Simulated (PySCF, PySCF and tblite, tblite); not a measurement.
# C7H11N: a path driven as rotation about a bond, and NMR exchange, part 2 of 2

PySCF and tblite. Atoms count from 0.

### Step 9. Barriers, rates and exchange

What the job is given:

```
{"job": {"smiles": "CC=C=C(C)/C=N/C", "charge": 0, "mult": 1, "motion": "rotation", "what": "imine", "atoms": [5, 6], "drives": [{"terms": [["t", [3, 5, 6, 7], 0.5], ["t", [15, 5, 6, 7], 0.5]], "by": 180, "n": 12}], "study": "path", "level": {"kind": "nmr", "xc": "revPBE", "basis": "pcSseg-1", "solvent": "tetrahydrofuran"}, "fields": [300, 360, 600], "first": 4, "seed": 189, "kind": "path"}, "charge": 0, "multiplicity": 1}
C      3.170315    -1.308738     0.359912
C      2.273604    -0.279390     0.982543
C      1.178596     0.161300     0.449387
C      0.071564     0.594734    -0.103402
C      0.036080     1.786586    -1.017475
C     -1.189474    -0.077077     0.166696
N     -2.264977     0.320037    -0.360303
C     -3.491717    -0.352030    -0.086857
H      2.776882    -1.634939    -0.599139
H      3.260057    -2.171465     1.019407
H      4.166594    -0.893052     0.212430
H      2.596490     0.100256     1.945675
H     -0.418268     1.501581    -1.963487
H      1.036465     2.174152    -1.190713
H     -0.584085     2.563451    -0.575344
H     -1.139454    -0.942008     0.848135
H     -3.385642    -1.206275     0.598199
H     -3.912154    -0.697470    -1.033089
H     -4.190679     0.369598     0.339961
```

Log:

```text
stationary points (kcal/mol above the start)
  n  kind          group   xTB      DFT    lowest mode
  0  minimum      C1       0.00     0.00      67.5
  1  saddle       C1      22.27    27.50    -423.6
  2  minimum      C1       5.57     7.04      19.4

GFN2-xTB energies: T/K, barrier G, reaction G (kcal/mol), k forward, k back (1/s)
 150.00    20.71     5.94    2.1e-18   9.39e-10
 200.00    20.69     5.94   1.02e-10    0.00032
 250.00    20.69     5.96   4.27e-06      0.693
 298.15    20.70     5.98    0.00418        101
 350.00    20.72     6.00       0.84   4.68e+03
 400.00    20.76     6.02       38.1   7.43e+04
 500.00    20.86     6.07   7.95e+03   3.58e+06

revPBE/pcSseg-1 + D3(BJ), IEF-PCM tetrahydrofuran energies: T/K, barrier G, reaction G (kcal/mol), k forward, k back (1/s)
 150.00    25.93     7.41   5.12e-26   3.15e-15
 200.00    25.92     7.41   1.99e-16   2.51e-08
 250.00    25.91     7.43   1.16e-10    0.00036
 298.15    25.92     7.45   6.18e-07      0.177
 350.00    25.95     7.47   0.000459       21.1
 400.00    25.98     7.49     0.0532        658
 500.00    26.09     7.54       41.3   8.16e+04
```

Barriers by level (kcal/mol; entropies in cal/(mol K)). Zero-point and thermal terms come from xTB in every row. ΔG‡ leaves symmetry out; the rate counts one path; effective ΔG‡, where given, is the barrier that would give that rate by Eyring's equation alone:

| level | ΔE‡ | with zero-point | ΔH‡ | ΔS‡ | ΔG‡ (298 K) | ΔE of reaction | k at 298 K (1/s) | effective ΔG‡ |
| --- | --- | --- | --- | --- | --- | --- | --- | --- |
| GFN2-xTB | 22.27 | 20.80 | 20.82 | 0.4 | 20.70 | 5.57 | 0.0042 | 20.70 |
| revPBE/pcSseg-1 + D3(BJ), IEF-PCM tetrahydrofuran | 27.50 | 26.03 | 26.05 | 0.4 | 25.92 | 7.04 | 6.2e-07 | 25.92 |

Sites that the driver pairs across this motion, and where their lines would merge (no couplings; faster rotations or exchange between molecules can average them sooner):

| nucleus | sites: shielding (ppm) | proton frequency (MHz) | spread (Hz) | coalescence (K) | lines at 298 K |
| --- | --- | --- | --- | --- | --- |
| 13C | C7: 130.5; C7 (end): 141.0 | 600 | 1588 | not given | – |
| 13C | C2: -35.8; C2 (end): -40.9 | 600 | 774 | not given | – |
| 13C | C3: 76.2; C3 (end): 78.8 | 600 | 396 | not given | – |
| 13C | C4: 164.2; C4 (end): 162.5 | 600 | 258 | not given | – |
| 13C | C5: 22.0; C5 (end): 23.6 | 600 | 241 | not given | – |
| 13C | C1: 90.8; C1 (end): 92.4 | 600 | 237 | not given | – |
| 1H | H12, H13, H14: 29.83; H12, H13, H14 (end): 29.54 | 600 | 179 | not given | – |
| 1H | H15: 23.66; H15 (end): 23.85 | 600 | 114 | not given | – |

A dash: the driver gave no coalescence for this row (it judged the minor form too scarce).

Rows that set an atom against itself at the end compare its shielding in the two forms.

### Step 10. Shieldings, start: revPBE/pcSseg-1 in tetrahydrofuran

What the job is given:

```
{"job": {"kind": "nmr", "xc": "revPBE", "basis": "pcSseg-1", "solvent": "tetrahydrofuran", "grid": 0, "pop": false}, "charge": 0, "multiplicity": 1}
C      3.170315    -1.308738     0.359912
C      2.273604    -0.279390     0.982543
C      1.178596     0.161300     0.449387
C      0.071564     0.594734    -0.103402
C      0.036080     1.786586    -1.017475
C     -1.189474    -0.077077     0.166696
N     -2.264977     0.320037    -0.360303
C     -3.491717    -0.352030    -0.086857
H      2.776882    -1.634939    -0.599139
H      3.260057    -2.171465     1.019407
H      4.166594    -0.893052     0.212430
H      2.596490     0.100256     1.945675
H     -0.418268     1.501581    -1.963487
H      1.036465     2.174152    -1.190713
H     -0.584085     2.563451    -0.575344
H     -1.139454    -0.942008     0.848135
H     -3.385642    -1.206275     0.598199
H     -3.912154    -0.697470    -1.033089
H     -4.190679     0.369598     0.339961
```

Log:

```text
final grid: 15488 points
cycle   1  E = -327.7755408524  dE =  7.518e-01  |g| = 5.802e-01  |ddm| = 4.129e+00
cycle   2  E = -327.6865682603  dE =  8.897e-02  |g| = 8.349e-01  |ddm| = 1.619e+00
cycle   3  E = -327.8561451023  dE = -1.696e-01  |g| = 2.449e-01  |ddm| = 1.022e+00
cycle   4  E = -327.8695949276  dE = -1.345e-02  |g| = 5.631e-02  |ddm| = 2.428e-01
cycle   5  E = -327.8702987916  dE = -7.039e-04  |g| = 1.982e-02  |ddm| = 7.203e-02
cycle   6  E = -327.8703821622  dE = -8.337e-05  |g| = 7.937e-03  |ddm| = 2.175e-02
cycle   7  E = -327.8703960170  dE = -1.385e-05  |g| = 2.564e-03  |ddm| = 7.830e-03
cycle   8  E = -327.8703977651  dE = -1.748e-06  |g| = 2.539e-04  |ddm| = 2.744e-03
cycle   9  E = -327.8703977696  dE = -4.514e-09  |g| = 2.045e-04  |ddm| = 4.360e-04
cycle  10  E = -327.8703977800  dE = -1.044e-08  |g| = 5.219e-05  |ddm| = 2.381e-04
cycle  11  E = -327.8703977807  dE = -6.713e-10  |g| = 2.001e-05  |ddm| = 7.243e-05
converged SCF energy = -327.8703977807

GIAO shielding tensors (ppm)
atom      isotropic    diamagn.    paramagn.     s11        s22        s33       span
  0 C      164.500     249.119     -84.619    155.447    158.073    179.980     24.533
  1 C       90.956     263.762    -172.805      9.496    107.040    156.334    146.837
  2 C      -35.774     259.388    -295.162    -49.304    -48.591     -9.426     39.878
  3 C       76.187     263.530    -187.343     11.076     71.035    146.450    135.374
  4 C      164.515     245.515     -81.000    157.431    160.247    175.866     18.435
  5 C       22.344     254.934    -232.589    -63.369     39.136     91.267    154.636
  6 N      -89.596     328.062    -417.658   -430.259    -97.718    259.188    689.447
  7 C      130.803     246.452    -115.650    105.350    112.814    174.244     68.894
  8 H       29.965      32.042      -2.077     26.537     29.439     33.921      7.384
  9 H       29.678      28.622       1.056     25.787     27.579     35.669      9.882
 10 H       29.708      27.363       2.345     25.849     27.574     35.702      9.852
 11 H       25.878      32.090      -6.213     23.118     27.045     27.471      4.353
 12 H       29.596      30.523      -0.927     25.723     28.014     35.049      9.326
 13 H       30.078      30.543      -0.465     26.049     29.384     34.800      8.752
 14 H       29.721      29.641       0.080     26.030     27.696     35.435      9.405
 15 H       23.617      34.909     -11.292     22.709     23.371     24.772      2.063
 16 H       28.357      29.537      -1.181     26.323     26.787     31.961      5.638
 17 H       27.624      27.794      -0.170     24.701     26.514     31.656      6.955
 18 H       27.605      27.166       0.439     24.639     26.494     31.683      7.043
```

Wall time 8.7 s (1 thread of Arm Neoverse V2, shared host); peak memory 0.8 GiB.

In short: HOMO -5.63 eV, LUMO -1.63 eV; dipole 2.02 D.

The input is unsound on purpose (integration grid far too coarse), so these values are not to be used.

### Step 11. Single-point energy, saddle of leg 1: revPBE/pcSseg-1 in tetrahydrofuran

What the job is given:

```
{"job": {"kind": "sp", "xc": "revPBE", "basis": "pcSseg-1", "solvent": "tetrahydrofuran", "grid": 0, "pop": false}, "charge": 0, "multiplicity": 1}
C      3.371061    -1.175538     0.192145
C      2.416885    -0.307108     0.958123
C      1.249491     0.059056     0.526686
C      0.052918     0.368824     0.104162
C     -0.243322     1.600536    -0.703716
C     -1.099070    -0.504250     0.426120
N     -2.252765    -0.281848     0.051593
C     -3.548213    -0.025423    -0.354536
H      2.944227    -1.468171    -0.763640
H      3.601641    -2.072370     0.766785
H      4.304189    -0.640890     0.015209
H      2.765032     0.029981     1.928030
H     -0.732397     1.317147    -1.634386
H      0.667083     2.150192    -0.927781
H     -0.924032     2.246016    -0.150338
H     -0.838386    -1.393752     1.029452
H     -4.291580    -0.420028     0.356379
H     -3.704498    -0.531755    -1.310618
H     -3.738264     1.049380    -0.509669
```

Log:

```text
final grid: 15488 points
cycle   1  E = -327.7286155558  dE =  8.347e-01  |g| = 5.955e-01  |ddm| = 4.123e+00
cycle   2  E = -327.6278963618  dE =  1.007e-01  |g| = 8.781e-01  |ddm| = 1.763e+00
cycle   3  E = -327.8112043370  dE = -1.833e-01  |g| = 2.558e-01  |ddm| = 1.223e+00
cycle   4  E = -327.8260334482  dE = -1.483e-02  |g| = 4.917e-02  |ddm| = 3.055e-01
cycle   5  E = -327.8265431417  dE = -5.097e-04  |g| = 2.125e-02  |ddm| = 7.003e-02
cycle   6  E = -327.8266423033  dE = -9.916e-05  |g| = 8.076e-03  |ddm| = 2.261e-02
cycle   7  E = -327.8266568775  dE = -1.457e-05  |g| = 2.384e-03  |ddm| = 7.962e-03
cycle   8  E = -327.8266583744  dE = -1.497e-06  |g| = 2.819e-04  |ddm| = 2.652e-03
cycle   9  E = -327.8266583780  dE = -3.592e-09  |g| = 2.426e-04  |ddm| = 4.896e-04
cycle  10  E = -327.8266583933  dE = -1.525e-08  |g| = 5.280e-05  |ddm| = 2.932e-04
cycle  11  E = -327.8266583939  dE = -6.565e-10  |g| = 2.147e-05  |ddm| = 8.553e-05
converged SCF energy = -327.8266583939
```

Wall time 4.3 s (1 thread of Arm Neoverse V2, shared host); peak memory 0.67 GiB.

In short: HOMO -4.04 eV, LUMO -1.46 eV; dipole 0.65 D.

The input is unsound on purpose (integration grid far too coarse), so these values are not to be used.

### Step 12. Shieldings, end: revPBE/pcSseg-1 in tetrahydrofuran

What the job is given:

```
{"job": {"kind": "nmr", "xc": "revPBE", "basis": "pcSseg-1", "solvent": "tetrahydrofuran", "grid": 0, "pop": false}, "charge": 0, "multiplicity": 1}
C      3.287646    -1.095784     0.260984
C      2.299081    -0.170565     0.907295
C      1.097663     0.040094     0.471921
C     -0.128467     0.225457     0.041602
C     -0.422256     1.312154    -0.959839
C     -1.157926    -0.685463     0.567884
N     -2.414657    -0.727144     0.478154
C     -3.247303     0.213246    -0.211230
H      2.856168    -1.572754    -0.615071
H      3.593266    -1.865069     0.969391
H      4.176791    -0.541277    -0.037880
H      2.650122     0.342920     1.795397
H     -1.029332     0.927926    -1.776235
H      0.510684     1.695876    -1.368911
H     -0.951448     2.140597    -0.490215
H     -0.732512    -1.495511     1.158334
H     -4.262243     0.069455     0.164091
H     -3.253836    -0.000693    -1.282925
H     -2.961417     1.257212    -0.064847
```

Log:

```text
final grid: 15488 points
cycle   1  E = -327.7636968322  dE =  7.412e-01  |g| = 5.804e-01  |ddm| = 4.106e+00
cycle   2  E = -327.6805025520  dE =  8.319e-02  |g| = 8.252e-01  |ddm| = 1.827e+00
cycle   3  E = -327.8423855257  dE = -1.619e-01  |g| = 2.485e-01  |ddm| = 1.209e+00
cycle   4  E = -327.8560465648  dE = -1.366e-02  |g| = 6.463e-02  |ddm| = 3.080e-01
cycle   5  E = -327.8570068125  dE = -9.602e-04  |g| = 1.857e-02  |ddm| = 9.905e-02
cycle   6  E = -327.8570741040  dE = -6.729e-05  |g| = 9.009e-03  |ddm| = 2.257e-02
cycle   7  E = -327.8570924945  dE = -1.839e-05  |g| = 2.790e-03  |ddm| = 9.833e-03
cycle   8  E = -327.8570945636  dE = -2.069e-06  |g| = 3.095e-04  |ddm| = 2.861e-03
cycle   9  E = -327.8570945680  dE = -4.454e-09  |g| = 2.694e-04  |ddm| = 5.365e-04
cycle  10  E = -327.8570945867  dE = -1.863e-08  |g| = 5.366e-05  |ddm| = 2.873e-04
cycle  11  E = -327.8570945873  dE = -6.753e-10  |g| = 2.217e-05  |ddm| = 7.751e-05
converged SCF energy = -327.8570945873

GIAO shielding tensors (ppm)
atom      isotropic    diamagn.    paramagn.     s11        s22        s33       span
  0 C      164.741     248.778     -84.036    155.392    158.717    180.116     24.724
  1 C       92.542     263.241    -170.699     13.876    107.613    156.137    142.261
  2 C      -40.860     261.837    -302.697    -55.448    -51.651    -15.481     39.967
  3 C       78.810     264.417    -185.607     17.553     78.001    140.875    123.322
  4 C      162.701     248.067     -85.366    151.521    162.837    173.745     22.224
  5 C       23.811     251.041    -227.230    -68.428     36.826    103.035    171.463
  6 N      -91.485     327.751    -419.236   -435.886   -102.579    264.011    699.897
  7 C      141.123     248.404    -107.281    124.529    129.181    169.660     45.132
  8 H       29.968      31.871      -1.902     26.504     29.342     34.059      7.556
  9 H       29.703      27.954       1.749     25.843     27.608     35.659      9.816
 10 H       29.723      27.606       2.117     25.871     27.620     35.680      9.809
 11 H       25.985      32.081      -6.096     23.102     27.096     27.757      4.654
 12 H       29.370      31.746      -2.377     25.496     28.635     33.978      8.482
 13 H       29.919      31.264      -1.346     25.642     29.321     34.793      9.151
 14 H       29.233      30.313      -1.080     25.916     27.749     34.034      8.118
 15 H       23.797      32.933      -9.136     20.380     23.934     27.077      6.697
 16 H       27.605      27.527       0.078     24.126     27.306     31.382      7.256
 17 H       27.852      29.978      -2.127     24.388     27.833     31.335      6.947
 18 H       27.645      31.152      -3.507     23.062     29.323     30.550      7.488
```

Wall time 8.9 s (1 thread of Arm Neoverse V2, shared host); peak memory 0.8 GiB.

Key values: HOMO -5.23 eV, LUMO -1.70 eV; dipole 3.10 D.

The input is unsound on purpose (integration grid far too coarse), so these values are not to be used.

### Step 13. Second level: revPBE/pcSseg-1 + D3(BJ), IEF-PCM tetrahydrofuran

Changed since step 9:

```diff
@@ -1,2 +1,2 @@
-{"job": {"smiles": "CC=C=C(C)/C=N/C", "charge": 0, "mult": 1, "motion": "rotation", "what": "imine", "atoms": [5, 6], "drives": [{"terms": [["t", [3, 5, 6, 7], 0.5], ["t", [15, 5, 6, 7], 0.5]], "by": 180, "n": 12}], "study": "path", "level": {"kind": "nmr", "xc": "revPBE", "basis": "pcSseg-1", "solvent": "tetrahydrofuran"}, "fields": [300, 360, 600], "first": 4, "seed": 189, "kind": "path"}, "charge": 0, "multiplicity": 1}
+{"job": {"smiles": "CC=C=C(C)/C=N/C", "charge": 0, "mult": 1, "motion": "rotation", "what": "imine", "atoms": [5, 6], "drives": [{"terms": [["t", [3, 5, 6, 7], 0.5], ["t", [15, 5, 6, 7], 0.5]], "by": 180, "n": 12}], "study": "path", "level": {"kind": "nmr", "xc": "revPBE", "basis": "pcSseg-1", "solvent": "tetrahydrofuran", "bad": "integration grid far too coarse", "grid": 0}, "fields": [300, 360, 600], "first": 4, "seed": 189, "kind": "pathvar"}, "charge": 0, "multiplicity": 1}
 C      3.170315    -1.308738     0.359912
```

Log:

```text
stationary points (kcal/mol above the start)
  n  kind          group   xTB      DFT    lowest mode
  0  minimum      C1       0.00     0.00      67.5
  1  saddle       C1      22.27    27.57    -423.6
  2  minimum      C1       5.57     7.22      19.4

GFN2-xTB energies: T/K, barrier G, reaction G (kcal/mol), k forward, k back (1/s)
 150.00    20.71     5.94    2.1e-18   9.39e-10
 200.00    20.69     5.94   1.02e-10    0.00032
 250.00    20.69     5.96   4.27e-06      0.693
 298.15    20.70     5.98    0.00418        101
 350.00    20.72     6.00       0.84   4.68e+03
 400.00    20.76     6.02       38.1   7.43e+04
 500.00    20.86     6.07   7.95e+03   3.58e+06

revPBE/pcSseg-1 + D3(BJ), IEF-PCM tetrahydrofuran energies: T/K, barrier G, reaction G (kcal/mol), k forward, k back (1/s)
 150.00    26.01     7.58      4e-26   4.48e-15
 200.00    25.99     7.59   1.65e-16   3.26e-08
 250.00    25.99     7.61   9.97e-11   0.000444
 298.15    26.00     7.62   5.46e-07      0.212
 350.00    26.02     7.65   0.000413       24.5
 400.00    26.05     7.67     0.0485        751
 500.00    26.16     7.72       38.4   9.06e+04
```

This level is unsound on purpose: integration grid far too coarse. Its values are not to be used.

Barriers by level (kcal/mol; entropies in cal/(mol K)). Zero-point and thermal terms come from xTB in every row. ΔG‡ leaves symmetry out; the rate counts one path; effective ΔG‡, where given, is the barrier that would give that rate by Eyring's equation alone:

| level | ΔE‡ | with zero-point | ΔH‡ | ΔS‡ | ΔG‡ (298 K) | ΔE of reaction | k at 298 K (1/s) | effective ΔG‡ |
| --- | --- | --- | --- | --- | --- | --- | --- | --- |
| GFN2-xTB | 22.27 | 20.80 | 20.82 | 0.4 | 20.70 | 5.57 | 0.0042 | 20.70 |
| revPBE/pcSseg-1 + D3(BJ), IEF-PCM tetrahydrofuran | 27.57 | 26.10 | 26.12 | 0.4 | 26.00 | 7.22 | 5.5e-07 | 26.00 |

### Step 14. Summary of results

The summary covers parts 1 to 2.

| quantity | value |
| --- | --- |
| barrier (revPBE/pcSseg-1 + D3(BJ), IEF-PCM tetrahydrofuran) | ΔE‡ 27.5, ΔG‡(298 K) 25.9 kcal/mol |
| barrier (GFN2-xTB) | ΔE‡ 22.3 kcal/mol |
| rate at 298 K | 6.2e-07 s⁻¹ |
| end of the path | 7.0 kcal/mol from the start |
| stages that failed or stayed incomplete | 1 |

In words: The saddle has a nearly straight angle, C5–N6–C7 (179°), which it lacks at the start: the motion passes through an in-plane inversion or a T-shaped form rather than a plain rotation or pyramidal inversion. The barrier is 27.5 kcal/mol at the DFT level (xTB: 22.3); with thermal terms and the count of paths the DFT value gives a rate of 6.2e-07 s⁻¹ at 298 K. An error of 1.4 kcal/mol changes that rate tenfold.
